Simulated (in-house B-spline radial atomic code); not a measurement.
# Gd²⁴⁺: excited configurations in jj coupling

Wanted: excitation energies of Gd²⁴⁺ as differences of total energies (ΔSCF).

Program: in-house B-spline radial atomic code version 1. Level of theory: Dirac-Hartree-Fock, average of configuration, Fermi nucleus, basis-set limit. These are calculated values, not measurements, unless marked.

**1. Starting point**

```
element       : gadolinium (Z = 64)
charge        : +24
electrons     : 40
configuration : 1s2 2s2 2p6 3s2 3p6 3d10 4s2 4p6 4d-4
Hamiltonian   : Dirac-Coulomb
nucleus       : Fermi, rms radius 5.157 fm
```

In configurations, a minus sign after the shell means j = l − 1/2 and a plus sign j = l + 1/2; the count of electrons follows.

Input settings:

```ini
Z = 64
electrons = 40.0
configuration = 1s2 2s2 2p6 3s2 3p6 3d10 4s2 4p6 4d-4
hamiltonian = dirac
method = hf
spin_polarised = False
nucleus = fermi
rms_radius = 5.1569
mass_number = 158
atomic_mass = 157.9241112
speed_of_light = 137.035999084
```

From the earlier run of the reference: total energy -11020.597368 hartree. Levels, eight at most:

```
orbital  occupation  energy (eV)  <r> (bohr)
  3p1/2           2     -2459.35      0.2316
  3p3/2           4     -2310.18      0.2439
  3d3/2           4     -1985.94      0.2160
  3d5/2           6     -1948.86      0.2205
  4s1/2           2     -1059.83      0.5172
  4p1/2           2      -985.10      0.5207
  4p3/2           4      -932.38      0.5418
  4d3/2           4      -811.11      0.5439
```

**2. 1s2 2s2 2p6 3s2 3p6 3d-4 3d+5 4s2 4p6 4d-1 4d+3 5d-1**

The settings differ from step 1 so:

```diff
@@ -2,3 +2,3 @@
 electrons = 40.0
-configuration = 1s2 2s2 2p6 3s2 3p6 3d10 4s2 4p6 4d-4
+configuration = 1s2 2s2 2p6 3s2 3p6 3d-4 3d+5 4s2 4p6 4d-1 4d+3 5d-1
 hamiltonian = dirac
```

Main fields of the result record, rounded:

```text
{
  "status": "converged",
  "iterations": 14,
  "energy [hartree]": {"total": -10965.0549865, "kinetic": 11984.6065237, "nuclear": -25775.5944548, "coulomb": 3035.71837289, "exact_exchange": -209.785428235},
  "breit [hartree]": {"gaunt": 11.47527, "retardation": -1.200171, "frequency_dependence": -0.1588796},
  "qed [hartree]": {"self_energy": 8.131844, "uehling": -1.312062, "wichmann_kroll": 0.04143319},
  "recoil [hartree]": 0.02508349,
  "total_with_corrections [hartree]": -10948.0524683,
  "orbitals [hartree, bohr; first row names the columns]": [
    ["name", "occ", "eps", "<r>"],
    ["1s1/2", 2.0, -1887.644, 0.021904],
    ["2s1/2", 2.0, -341.23167, 0.092585],
    ["2p1/2", 2.0, -324.883, 0.077487],
    ["2p3/2", 4.0, -299.14153, 0.084237],
    ["3s1/2", 2.0, -99.46544, 0.24049],
    ["3p1/2", 2.0, -92.499284, 0.23014],
    ["3p3/2", 4.0, -86.843733, 0.24248],
    ["3d3/2", 4.0, -75.156577, 0.21467],
    ["3d5/2", 5.0, -73.968511, 0.21807],
    ["4s1/2", 2.0, -39.891898, 0.51087],
    ["4p1/2", 2.0, -36.752867, 0.51377],
    ["4p3/2", 4.0, -35.340802, 0.53365],
    ["4d3/2", 1.0, -28.937762, 0.49276],
    ["4d5/2", 3.0, -30.342374, 0.54022],
    ["5d3/2", 1.0, -18.647629, 1.0557]
  ],
  "sum_r [bohr^k]": {"-1": 402.7558, "1": 11.93404, "2": 6.042807},
  "energy_minus_base [hartree]": 55.5423818,
  "energy_minus_base_with_corrections [hartree]": 55.4877803
}
```

Run time: 0.78 s. Hardware: 1 thread, shared host.

energy_minus_base is the energy less that of the reference run.

**3. 1s2 2s2 2p6 3s2 3p6 3d-3 3d+6 4s2 4p6 4d+4 6d+1**

The settings differ from step 2 so:

```diff
@@ -2,3 +2,3 @@
 electrons = 40.0
-configuration = 1s2 2s2 2p6 3s2 3p6 3d-4 3d+5 4s2 4p6 4d-1 4d+3 5d-1
+configuration = 1s2 2s2 2p6 3s2 3p6 3d-3 3d+6 4s2 4p6 4d+4 6d+1
 hamiltonian = dirac
```

Main fields:

```text
{
  "status": "converged",
  "iterations": 8,
  "energy [hartree]": {"total": -10957.8080371, "kinetic": 11974.2416877, "nuclear": -25741.8193233, "coulomb": 3020.50864669, "exact_exchange": -210.739048268},
  "breit [hartree]": {"gaunt": 11.44006, "retardation": -1.19972, "frequency_dependence": -0.1597921},
  "qed [hartree]": {"self_energy": 8.136553, "uehling": -1.312136, "wichmann_kroll": 0.04143552},
  "recoil [hartree]": 0.02508148,
  "total_with_corrections [hartree]": -10940.8365514,
  "orbitals [hartree, bohr; first row names the columns]": [
    ["name", "occ", "eps", "<r>"],
    ["1s1/2", 2.0, -1888.1773, 0.021904],
    ["2s1/2", 2.0, -341.72954, 0.092577],
    ["2p1/2", 2.0, -325.18108, 0.07743],
    ["2p3/2", 4.0, -299.76319, 0.084255],
    ["3s1/2", 2.0, -99.874977, 0.24041],
    ["3p1/2", 2.0, -92.63353, 0.23016],
    ["3p3/2", 4.0, -87.382509, 0.24232],
    ["3d3/2", 3.0, -75.468282, 0.21464],
    ["3d5/2", 6.0, -74.454698, 0.21822],
    ["4s1/2", 2.0, -40.227689, 0.51036],
    ["4p1/2", 2.0, -36.92522, 0.51362],
    ["4p3/2", 4.0, -35.749346, 0.53268],
    ["4d5/2", 4.0, -30.724088, 0.53798],
    ["6d5/2", 1.0, -10.930199, 1.6132]
  ],
  "sum_r [bohr^k]": {"-1": 402.2281, "1": 12.52828, "2": 7.79675},
  "energy_minus_base [hartree]": 62.7893311,
  "energy_minus_base_with_corrections [hartree]": 62.7036972
}
```

It took 0.53 s on 1 thread, shared host.

**4. Configuration 1s2 2s2 2p6 3s2 3p6 3d10 4s2 4p-1 4p+4 4d-1 4d+3 8p-1**

The settings differ from step 3 so:

```diff
@@ -2,3 +2,3 @@
 electrons = 40.0
-configuration = 1s2 2s2 2p6 3s2 3p6 3d-3 3d+6 4s2 4p6 4d+4 6d+1
+configuration = 1s2 2s2 2p6 3s2 3p6 3d10 4s2 4p-1 4p+4 4d-1 4d+3 8p-1
 hamiltonian = dirac
```

Main fields:

```text
{
  "status": "converged",
  "iterations": 10,
  "energy [hartree]": {"total": -10990.1155485, "kinetic": 12003.988302, "nuclear": -25839.1187305, "coulomb": 3058.11722081, "exact_exchange": -213.102340841},
  "breit [hartree]": {"gaunt": 11.47347, "retardation": -1.200471, "frequency_dependence": -0.1592232},
  "qed [hartree]": {"self_energy": 8.128275, "uehling": -1.311292, "wichmann_kroll": 0.04140745},
  "recoil [hartree]": 0.02506054,
  "total_with_corrections [hartree]": -10973.118324,
  "orbitals [hartree, bohr; first row names the columns]": [
    ["name", "occ", "eps", "<r>"],
    ["1s1/2", 2.0, -1886.5425, 0.021903],
    ["2s1/2", 2.0, -340.0094, 0.092617],
    ["2p1/2", 2.0, -323.55603, 0.077512],
    ["2p3/2", 4.0, -297.97566, 0.084289],
    ["3s1/2", 2.0, -98.970754, 0.24144],
    ["3p1/2", 2.0, -91.828808, 0.23162],
    ["3p3/2", 4.0, -86.453095, 0.24362],
    ["3d3/2", 4.0, -74.385638, 0.21624],
    ["3d5/2", 6.0, -73.277093, 0.22005],
    ["4s1/2", 2.0, -40.006694, 0.51413],
    ["4p1/2", 1.0, -37.003771, 0.51861],
    ["4p3/2", 4.0, -35.58958, 0.53713],
    ["4d3/2", 1.0, -30.788085, 0.53843],
    ["4d5/2", 3.0, -30.635988, 0.5439],
    ["8p1/2", 1.0, -6.2941342, 2.9722]
  ],
  "sum_r [bohr^k]": {"-1": 403.7484, "1": 13.66487, "2": 14.56278},
  "energy_minus_base [hartree]": 30.4818198,
  "energy_minus_base_with_corrections [hartree]": 30.4219245
}
```

It took 0.92 s on 1 thread, shared host.

**5. Configuration 1s2 2s2 2p6 3s2 3p6 3d-4 3d+5 4s2 4p6 4d-3 4d+1 8f-1**

The settings differ from step 4 so:

```diff
@@ -2,3 +2,3 @@
 electrons = 40.0
-configuration = 1s2 2s2 2p6 3s2 3p6 3d10 4s2 4p-1 4p+4 4d-1 4d+3 8p-1
+configuration = 1s2 2s2 2p6 3s2 3p6 3d-4 3d+5 4s2 4p6 4d-3 4d+1 8f-1
 hamiltonian = dirac
```

Main fields:

```text
{
  "status": "converged",
  "iterations": 8,
  "energy [hartree]": {"total": -10954.2492012, "kinetic": 11974.8796162, "nuclear": -25728.0705086, "coulomb": 3009.34285682, "exact_exchange": -210.40116566},
  "breit [hartree]": {"gaunt": 11.4847, "retardation": -1.199232, "frequency_dependence": -0.1585886},
  "qed [hartree]": {"self_energy": 8.130703, "uehling": -1.312112, "wichmann_kroll": 0.04143478},
  "recoil [hartree]": 0.02507067,
  "total_with_corrections [hartree]": -10937.2372201,
  "orbitals [hartree, bohr; first row names the columns]": [
    ["name", "occ", "eps", "<r>"],
    ["1s1/2", 2.0, -1888.391, 0.021904],
    ["2s1/2", 2.0, -341.97588, 0.092582],
    ["2p1/2", 2.0, -325.697, 0.077495],
    ["2p3/2", 4.0, -299.84846, 0.084228],
    ["3s1/2", 2.0, -100.16424, 0.24044],
    ["3p1/2", 2.0, -93.224447, 0.23014],
    ["3p3/2", 4.0, -87.529789, 0.24234],
    ["3d3/2", 4.0, -75.954982, 0.21445],
    ["3d5/2", 5.0, -74.612007, 0.21836],
    ["4s1/2", 2.0, -40.526008, 0.51031],
    ["4p1/2", 2.0, -37.650994, 0.5128],
    ["4p3/2", 4.0, -35.83996, 0.53318],
    ["4d3/2", 3.0, -31.336048, 0.53199],
    ["4d5/2", 1.0, -30.952131, 0.53888],
    ["8f5/2", 1.0, -5.3352873, 3.2754]
  ],
  "sum_r [bohr^k]": {"-1": 402.0133, "1": 14.17023, "2": 16.9465},
  "energy_minus_base [hartree]": 66.3481671,
  "energy_minus_base_with_corrections [hartree]": 66.3030285
}
```

Wall time 0.85 s (1 thread, shared host).

**6. 1s2 2s2 2p6 3s2 3p6 3d10 4s2 4p-2 4p+3 4d+4 5s1**

The settings differ from step 5 so:

```diff
@@ -2,3 +2,3 @@
 electrons = 40.0
-configuration = 1s2 2s2 2p6 3s2 3p6 3d-4 3d+5 4s2 4p6 4d-3 4d+1 8f-1
+configuration = 1s2 2s2 2p6 3s2 3p6 3d10 4s2 4p-2 4p+3 4d+4 5s1
 hamiltonian = dirac
```

Main fields:

```text
{
  "status": "converged",
  "iterations": 8,
  "energy [hartree]": {"total": -11005.2720801, "kinetic": 12023.3035714, "nuclear": -25904.7961806, "coulomb": 3090.58605483, "exact_exchange": -214.365525712},
  "breit [hartree]": {"gaunt": 11.49085, "retardation": -1.201212, "frequency_dependence": -0.1572202},
  "qed [hartree]": {"self_energy": 8.136923, "uehling": -1.313022, "wichmann_kroll": 0.04146186},
  "recoil [hartree]": 0.02507896,
  "total_with_corrections [hartree]": -10988.2492229,
  "orbitals [hartree, bohr; first row names the columns]": [
    ["name", "occ", "eps", "<r>"],
    ["1s1/2", 2.0, -1885.6112, 0.021903],
    ["2s1/2", 2.0, -339.15605, 0.092619],
    ["2p1/2", 2.0, -322.69411, 0.077497],
    ["2p3/2", 4.0, -297.10828, 0.084306],
    ["3s1/2", 2.0, -98.171326, 0.24149],
    ["3p1/2", 2.0, -91.068861, 0.2313],
    ["3p3/2", 4.0, -85.617154, 0.24412],
    ["3d3/2", 4.0, -73.532409, 0.21643],
    ["3d5/2", 6.0, -72.478285, 0.22012],
    ["4s1/2", 2.0, -39.327823, 0.51466],
    ["4p1/2", 2.0, -36.122776, 0.51869],
    ["4p3/2", 3.0, -34.989001, 0.53794],
    ["4d5/2", 4.0, -29.870395, 0.54604],
    ["5s1/2", 1.0, -20.397628, 0.93515]
  ],
  "sum_r [bohr^k]": {"-1": 404.7746, "1": 11.62961, "2": 5.682005},
  "energy_minus_base [hartree]": 15.3252881,
  "energy_minus_base_with_corrections [hartree]": 15.2910256
}
```

It took 0.47 s on 1 thread, shared host.

**7. Run with 1s2 2s2 2p6 3s2 3p6 3d10 4s2 4p6 4d-2 4d+2**

The settings differ from step 6 so:

```diff
@@ -2,3 +2,3 @@
 electrons = 40.0
-configuration = 1s2 2s2 2p6 3s2 3p6 3d10 4s2 4p-2 4p+3 4d+4 5s1
+configuration = 1s2 2s2 2p6 3s2 3p6 3d10 4s2 4p6 4d-2 4d+2
 hamiltonian = dirac
```

Main fields:

```text
{
  "status": "converged",
  "iterations": 8,
  "energy [hartree]": {"total": -11019.9412606, "kinetic": 12037.9020727, "nuclear": -25959.3129707, "coulomb": 3117.64471744, "exact_exchange": -216.175080087},
  "breit [hartree]": {"gaunt": 11.52509, "retardation": -1.205963, "frequency_dependence": -0.1585979},
  "qed [hartree]": {"self_energy": 8.126734, "uehling": -1.311283, "wichmann_kroll": 0.04140856},
  "recoil [hartree]": 0.02507645,
  "total_with_corrections [hartree]": -11002.8987964,
  "orbitals [hartree, bohr; first row names the columns]": [
    ["name", "occ", "eps", "<r>"],
    ["1s1/2", 2.0, -1884.7063, 0.021904],
    ["2s1/2", 2.0, -338.3377, 0.092634],
    ["2p1/2", 2.0, -321.93167, 0.077521],
    ["2p3/2", 4.0, -296.26162, 0.084305],
    ["3s1/2", 2.0, -97.473656, 0.24167],
    ["3p1/2", 2.0, -90.388742, 0.23154],
    ["3p3/2", 4.0, -84.941873, 0.24389],
    ["3d3/2", 4.0, -72.918571, 0.21651],
    ["3d5/2", 6.0, -71.715254, 0.22043],
    ["4s1/2", 2.0, -38.964805, 0.51706],
    ["4p1/2", 2.0, -35.951508, 0.5209],
    ["4p3/2", 4.0, -34.409636, 0.54133],
    ["4d3/2", 2.0, -29.78937, 0.54351],
    ["4d5/2", 2.0, -29.48286, 0.54981]
  ],
  "sum_r [bohr^k]": {"-1": 405.6264, "1": 11.25986, "2": 5.066224},
  "energy_minus_base [hartree]": 0.656107625,
  "energy_minus_base_with_corrections [hartree]": 0.641452098
}
```

Wall time 0.42 s (1 thread, shared host).

**8. Run with 1s2 2s2 2p6 3s2 3p6 3d10 4s2 4p6 4d+4**

The settings differ from step 7 so:

```diff
@@ -2,3 +2,3 @@
 electrons = 40.0
-configuration = 1s2 2s2 2p6 3s2 3p6 3d10 4s2 4p6 4d-2 4d+2
+configuration = 1s2 2s2 2p6 3s2 3p6 3d10 4s2 4p6 4d+4
 hamiltonian = dirac
```

Main fields:

```text
{
  "status": "converged",
  "iterations": 8,
  "energy [hartree]": {"total": -11019.3949848, "kinetic": 12036.1884089, "nuclear": -25955.8350587, "coulomb": 3117.53080017, "exact_exchange": -217.279135051},
  "breit [hartree]": {"gaunt": 11.51245, "retardation": -1.205951, "frequency_dependence": -0.1589513},
  "qed [hartree]": {"self_energy": 8.128397, "uehling": -1.311298, "wichmann_kroll": 0.04140902},
  "recoil [hartree]": 0.02507566,
  "total_with_corrections [hartree]": -11002.3638578,
  "orbitals [hartree, bohr; first row names the columns]": [
    ["name", "occ", "eps", "<r>"],
    ["1s1/2", 2.0, -1884.7616, 0.021904],
    ["2s1/2", 2.0, -338.38185, 0.092633],
    ["2p1/2", 2.0, -321.90538, 0.077508],
    ["2p3/2", 4.0, -296.34794, 0.084309],
    ["3s1/2", 2.0, -97.503695, 0.24166],
    ["3p1/2", 2.0, -90.395679, 0.23146],
    ["3p3/2", 4.0, -84.984196, 0.24394],
    ["3d3/2", 4.0, -72.853317, 0.21663],
    ["3d5/2", 6.0, -71.809089, 0.22033],
    ["4s1/2", 2.0, -38.980633, 0.51697],
    ["4p1/2", 2.0, -35.699932, 0.52115],
    ["4p3/2", 4.0, -34.553972, 0.54089],
    ["4d5/2", 4.0, -29.518367, 0.54953]
  ],
  "sum_r [bohr^k]": {"-1": 405.5721, "1": 11.26968, "2": 5.078268},
  "energy_minus_base [hartree]": 1.2023835,
  "energy_minus_base_with_corrections [hartree]": 1.17639073
}
```

Run time: 0.4 s. Hardware: 1 thread, shared host.

**9. Configuration 1s2 2s2 2p6 3s2 3p6 3d10 4s2 4p6 4d-1 4d+3**

The settings differ from step 8 so:

```diff
@@ -2,3 +2,3 @@
 electrons = 40.0
-configuration = 1s2 2s2 2p6 3s2 3p6 3d10 4s2 4p6 4d+4
+configuration = 1s2 2s2 2p6 3s2 3p6 3d10 4s2 4p6 4d-1 4d+3
 hamiltonian = dirac
```

Main fields:

```text
{
  "status": "converged",
  "iterations": 8,
  "energy [hartree]": {"total": -11019.6543878, "kinetic": 12037.0315875, "nuclear": -25957.5504677, "coulomb": 3117.13875253, "exact_exchange": -216.27426014},
  "breit [hartree]": {"gaunt": 11.51835, "retardation": -1.205957, "frequency_dependence": -0.1587744},
  "qed [hartree]": {"self_energy": 8.127566, "uehling": -1.311291, "wichmann_kroll": 0.04140879},
  "recoil [hartree]": 0.02507605,
  "total_with_corrections [hartree]": -11002.6180077,
  "orbitals [hartree, bohr; first row names the columns]": [
    ["name", "occ", "eps", "<r>"],
    ["1s1/2", 2.0, -1884.7344, 0.021904],
    ["2s1/2", 2.0, -338.36014, 0.092633],
    ["2p1/2", 2.0, -321.9189, 0.077514],
    ["2p3/2", 4.0, -296.30514, 0.084307],
    ["3s1/2", 2.0, -97.488949, 0.24166],
    ["3p1/2", 2.0, -90.392485, 0.2315],
    ["3p3/2", 4.0, -84.963301, 0.24392],
    ["3d3/2", 4.0, -72.886209, 0.21657],
    ["3d5/2", 6.0, -71.762435, 0.22038],
    ["4s1/2", 2.0, -38.972854, 0.51701],
    ["4p1/2", 2.0, -35.825871, 0.52102],
    ["4p3/2", 4.0, -34.481925, 0.5411],
    ["4d3/2", 1.0, -29.77963, 0.54347],
    ["4d5/2", 3.0, -29.500742, 0.54967]
  ],
  "sum_r [bohr^k]": {"-1": 405.5989, "1": 11.26486, "2": 5.072364},
  "energy_minus_base [hartree]": 0.942980496,
  "energy_minus_base_with_corrections [hartree]": 0.922240855
}
```

It took 0.43 s on 1 thread, shared host.

**10. The excitation energies**

| net move | configuration | energy above the reference (eV) | with Breit, QED, recoil (eV) | largest <r> (bohr) |
| --- | --- | --- | --- | --- |
| 2×4d3/2 → 2×4d5/2 | 1s2 2s2 2p6 3s2 3p6 3d10 4s2 4p6 4d-2 4d+2 | 17.854 | 17.455 | 0.550 |
| 3×4d3/2 → 3×4d5/2 | 1s2 2s2 2p6 3s2 3p6 3d10 4s2 4p6 4d-1 4d+3 | 25.660 | 25.095 | 0.550 |
| 4×4d3/2 → 4×4d5/2 | 1s2 2s2 2p6 3s2 3p6 3d10 4s2 4p6 4d+4 | 32.719 | 32.011 | 0.550 |
| 4×4d3/2, 4p3/2 → 4×4d5/2, 5s | 1s2 2s2 2p6 3s2 3p6 3d10 4s2 4p-2 4p+3 4d+4 5s1 | 417.02 | 416.09 | 0.935 |
| 3×4d3/2, 4p1/2 → 3×4d5/2, 8p1/2 | 1s2 2s2 2p6 3s2 3p6 3d10 4s2 4p-1 4p+4 4d-1 4d+3 8p-1 | 829.45 | 827.82 | 2.97 |
| 3d5/2, 3×4d3/2 → 3×4d5/2, 5d3/2 | 1s2 2s2 2p6 3s2 3p6 3d-4 3d+5 4s2 4p6 4d-1 4d+3 5d-1 | 1511.39 | 1509.90 | 1.06 |
| 3d3/2, 4×4d3/2 → 4×4d5/2, 6d5/2 | 1s2 2s2 2p6 3s2 3p6 3d-3 3d+6 4s2 4p6 4d+4 6d+1 | 1708.58 | 1706.25 | 1.61 |
| 3d5/2, 4d3/2 → 4d5/2, 8f5/2 | 1s2 2s2 2p6 3s2 3p6 3d-4 3d+5 4s2 4p6 4d-3 4d+1 8f-1 | 1805.43 | 1804.20 | 3.28 |

At the bottom stands 2×4d3/2 → 2×4d5/2 (17.854 eV), at the top 3d5/2, 4d3/2 → 4d5/2, 8f5/2 (1805.43 eV). 4 of them lie more than 2 % above the ionisation threshold that Koopmans' theorem gives (811.11 eV), where such states can decay by emitting an electron. Two partly filled shells share a symmetry and can mix in the average, which may lower the energy, for: 3×4d3/2, 4p1/2 → 3×4d5/2, 8p1/2; 3d5/2, 3×4d3/2 → 3×4d5/2, 5d3/2; 3d3/2, 4×4d3/2 → 4×4d5/2, 6d5/2; 3d5/2, 4d3/2 → 4d5/2, 8f5/2. These are averages over configurations, without correlation, not spectroscopic levels.
